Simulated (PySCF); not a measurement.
# A gas-phase reaction: H11NSi5 + AlCl3 → AlCl2H10NSi5 + ClH, part 2 of 2

PySCF 2.14.0. Atoms count from 0, parts from 1. Earlier steps stand in the parts before.

## 5. Reaction energy: SCAN/def2-SVP

What the job is given:

```
{"job": {"kind": "react", "xc": "SCAN", "basis": "def2-SVP"}, "charge": 0, "multiplicity": 1}
-1 H11NSi5 charge 0 multiplicity 1
N      3.117990    -0.185710     0.115730
Si     1.495330    -0.019230    -0.456180
Si     0.234770     1.812780     0.381960
Si    -2.025550     1.317120    -0.040740
Si    -2.177520    -1.036550    -0.060840
Si     0.031240    -1.860020    -0.103980
H      3.948350    -0.162720    -0.456610
H      3.396640    -0.324350     1.075940
H      1.722230     0.155500    -1.896770
H      0.416240     1.906160     1.842040
H      0.667930     3.160160    -0.013720
H     -2.988240     1.998780     0.836350
H     -2.437670     1.844430    -1.352540
H     -3.012390    -1.532580    -1.165870
H     -2.924790    -1.562120     1.092610
H      0.311630    -2.496240     1.195820
H      0.223810    -3.015410    -0.993210

-1 AlCl3 charge 0 multiplicity 1
Cl    -1.966450    -0.002290    -0.610960
Al    -0.000150    -0.000000     0.000220
Cl     1.472880     0.668770    -1.274050
Cl     0.493720    -0.666470     1.884790

+1 AlCl2H10NSi5 charge 0 multiplicity 1
Cl    -0.881800     0.976850    -1.354580
Al    -2.515470     1.157380    -0.007330
Cl    -4.215810     2.165290    -0.578900
N     -2.077240     0.317160     1.527860
Si    -0.495330    -0.456940     1.639770
Si    -0.288910    -2.030960    -0.138850
Si     1.124060    -1.146200    -1.798640
Si     2.042470     0.846620    -0.963580
Si     1.188560     1.173500     1.204000
H     -2.752370     0.312210     2.284940
H     -0.539230    -1.007330     3.002520
H      0.117620    -3.384010     0.278490
H     -1.634150    -2.331960    -0.682620
H      0.477560    -1.033450    -3.110880
H      2.184000    -2.122590    -2.128600
H      3.518210     0.771570    -0.915280
H      1.885060     2.018260    -1.832560
H      0.608520     2.528850     1.355240
H      2.254260     1.245740     2.218990

+1 ClH charge 0 multiplicity 1
Cl     0.632480     0.000730    -0.007090
H     -0.632480    -0.000730     0.007090
```

Level: SCAN/def2-SVP reaction energy of separated species, gas phase.

The log of the run:

```text
species 1 (H11NSi5)
coarse grid: 64376 points
cycle   1  E = -1508.3952804272  dE = -2.212e-02  |g| = 5.011e-01  |ddm| = 3.903e+00
cycle   2  E = -1508.2370133778  dE =  1.583e-01  |g| = 9.215e-01  |ddm| = 1.500e+00
cycle   3  E = -1508.4514612374  dE = -2.144e-01  |g| = 7.874e-02  |ddm| = 1.256e+00
cycle   4  E = -1508.4537391348  dE = -2.278e-03  |g| = 2.297e-02  |ddm| = 1.958e-01
cycle   5  E = -1508.4539351594  dE = -1.960e-04  |g| = 1.014e-02  |ddm| = 5.588e-02
cycle   6  E = -1508.4539742140  dE = -3.905e-05  |g| = 1.979e-03  |ddm| = 1.780e-02
cycle   7  E = -1508.4539752322  dE = -1.018e-06  |g| = 8.000e-04  |ddm| = 3.737e-03
final grid: 129720 points
cycle   8  E = -1508.4400389666  dE = -2.068e-04  |g| = 2.155e-02  |ddm| = 1.512e-01
cycle   9  E = -1508.4399389423  dE =  1.000e-04  |g| = 2.628e-02  |ddm| = 6.906e-02
cycle  10  E = -1508.4401871604  dE = -2.482e-04  |g| = 3.201e-03  |ddm| = 3.975e-02
cycle  11  E = -1508.4401915300  dE = -4.370e-06  |g| = 4.016e-04  |ddm| = 6.321e-03
cycle  12  E = -1508.4401915916  dE = -6.167e-08  |g| = 1.647e-04  |ddm| = 9.763e-04
cycle  13  E = -1508.4401916025  dE = -1.092e-08  |g| = 3.538e-05  |ddm| = 3.031e-04
cycle  14  E = -1508.4401916028  dE = -2.797e-10  |g| = 1.635e-05  |ddm| = 5.639e-05
converged SCF energy = -1508.4401916028

species 2 (AlCl3)
coarse grid: 25304 points
cycle   1  E = -1622.8462075934  dE =  2.722e-01  |g| = 4.329e-01  |ddm| = 2.260e+00
cycle   2  E = -1622.7942534046  dE =  5.195e-02  |g| = 6.117e-01  |ddm| = 1.289e+00
cycle   3  E = -1622.8972111202  dE = -1.030e-01  |g| = 5.877e-02  |ddm| = 7.959e-01
cycle   4  E = -1622.8981525313  dE = -9.414e-04  |g| = 1.055e-02  |ddm| = 7.265e-02
cycle   5  E = -1622.8981846718  dE = -3.214e-05  |g| = 6.071e-04  |ddm| = 1.378e-02
cycle   6  E = -1622.8981847561  dE = -8.427e-08  |g| = 1.444e-04  |ddm| = 1.282e-03
final grid: 47128 points
cycle   7  E = -1622.8596472397  dE = -1.163e-04  |g| = 5.334e-03  |ddm| = 3.836e-02
cycle   8  E = -1622.8596489665  dE = -1.727e-06  |g| = 5.076e-03  |ddm| = 1.389e-02
cycle   9  E = -1622.8596560311  dE = -7.065e-06  |g| = 1.115e-03  |ddm| = 7.553e-03
cycle  10  E = -1622.8596563600  dE = -3.288e-07  |g| = 2.778e-04  |ddm| = 1.492e-03
cycle  11  E = -1622.8596563853  dE = -2.535e-08  |g| = 1.992e-05  |ddm| = 3.833e-04
cycle  12  E = -1622.8596563854  dE = -7.572e-11  |g| = 1.098e-05  |ddm| = 4.051e-05
converged SCF energy = -1622.8596563854

species 3 (AlCl2H10NSi5)
coarse grid: 80888 points
cycle   1  E = -2670.5146518721  dE =  3.635e-01  |g| = 6.571e-01  |ddm| = 4.458e+00
cycle   2  E = -2670.1970021050  dE =  3.176e-01  |g| = 1.249e+00  |ddm| = 1.779e+00
cycle   3  E = -2670.6045080818  dE = -4.075e-01  |g| = 2.206e-01  |ddm| = 1.347e+00
cycle   4  E = -2670.6183105997  dE = -1.380e-02  |g| = 7.144e-02  |ddm| = 3.866e-01
cycle   5  E = -2670.6197033796  dE = -1.393e-03  |g| = 1.853e-02  |ddm| = 1.244e-01
cycle   6  E = -2670.6198006906  dE = -9.731e-05  |g| = 5.568e-03  |ddm| = 3.668e-02
cycle   7  E = -2670.6198104180  dE = -9.727e-06  |g| = 1.501e-03  |ddm| = 1.168e-02
final grid: 159728 points
cycle   8  E = -2670.5801363938  dE = -2.855e-04  |g| = 2.219e-02  |ddm| = 1.684e-01
cycle   9  E = -2670.5799586959  dE =  1.777e-04  |g| = 3.201e-02  |ddm| = 7.409e-02
cycle  10  E = -2670.5802828994  dE = -3.242e-04  |g| = 5.907e-03  |ddm| = 4.605e-02
cycle  11  E = -2670.5802916789  dE = -8.779e-06  |g| = 2.071e-03  |ddm| = 9.096e-03
cycle  12  E = -2670.5802929986  dE = -1.320e-06  |g| = 2.967e-04  |ddm| = 2.874e-03
cycle  13  E = -2670.5802930235  dE = -2.485e-08  |g| = 9.406e-05  |ddm| = 5.302e-04
cycle  14  E = -2670.5802930265  dE = -3.074e-09  |g| = 1.603e-05  |ddm| = 1.673e-04
cycle  15  E = -2670.5802930266  dE = -7.685e-11  |g| = 5.906e-06  |ddm| = 3.482e-05
converged SCF energy = -2670.5802930266

species 4 (ClH)
coarse grid: 8792 points
cycle   1  E = -460.6895833352  dE = -3.276e-02  |g| = 2.062e-01  |ddm| = 1.073e+00
cycle   2  E = -460.6903971798  dE = -8.138e-04  |g| = 2.049e-01  |ddm| = 4.844e-01
cycle   3  E = -460.7010409761  dE = -1.064e-02  |g| = 1.125e-02  |ddm| = 2.494e-01
cycle   4  E = -460.7010702364  dE = -2.926e-05  |g| = 4.568e-03  |ddm| = 1.368e-02
cycle   5  E = -460.7010759778  dE = -5.741e-06  |g| = 2.551e-04  |ddm| = 4.221e-03
final grid: 17120 points
cycle   6  E = -460.6890022941  dE = -6.734e-05  |g| = 3.326e-03  |ddm| = 2.855e-02
cycle   7  E = -460.6890032578  dE = -9.637e-07  |g| = 2.159e-03  |ddm| = 6.432e-03
cycle   8  E = -460.6890043325  dE = -1.075e-06  |g| = 4.008e-04  |ddm| = 3.018e-03
cycle   9  E = -460.6890043845  dE = -5.198e-08  |g| = 5.705e-05  |ddm| = 4.815e-04
cycle  10  E = -460.6890043854  dE = -8.678e-10  |g| = 6.155e-06  |ddm| = 5.591e-05
converged SCF energy = -460.6890043854

Reaction energy = 19.171 kcal/mol
```

It took 2.5 min on 1 thread of Intel Xeon Platinum 8259CL at 2.50GHz, shared host; peak memory 0.5 GiB.

Reaction energy at this level: 19.17 kcal/mol.

## 6. Side by side

Energies in kcal/mol, with wall time:

```tsv
run	reaction	time
PBE0-D3(BJ)/def2-SVP	16.16	46 s
PBE0-D4/def2-SVP	16.23	54 s
SCAN/def2-SVP	19.17	2.5 min
```

## 7. Summary of results

What follows sums up all 2 parts.

| quantity | value |
| --- | --- |
| reaction energy (PBE0-D3(BJ)/def2-SVP) | 16.16 kcal/mol |
| ΔH, ΔG at 298 K (xTB thermal terms) | +14.2, +18.4 kcal/mol |
| range of the reaction energy over the runs of this table | 16.16 to 19.17 kcal/mol |
| runs | 4, of which 0 failed and 1 ended on unsound input |

What this shows: The reaction is endothermic by 14.2 kcal/mol in the gas phase; dispersion gives -4.86, and xTB itself gave 40.84 for the electronic energy (xTB energies and thermal terms come from the earlier relaxation of each species, not shown). No barrier was sought. xTB and this level differ widely in the electronic energy, so what comes from xTB (the thermal terms above all) is less safe here. The reaction energy runs from 16.16 (PBE0-D3(BJ)/def2-SVP) to 19.17 kcal/mol (SCAN/def2-SVP). Some runs hold a dispersion term and some don't.
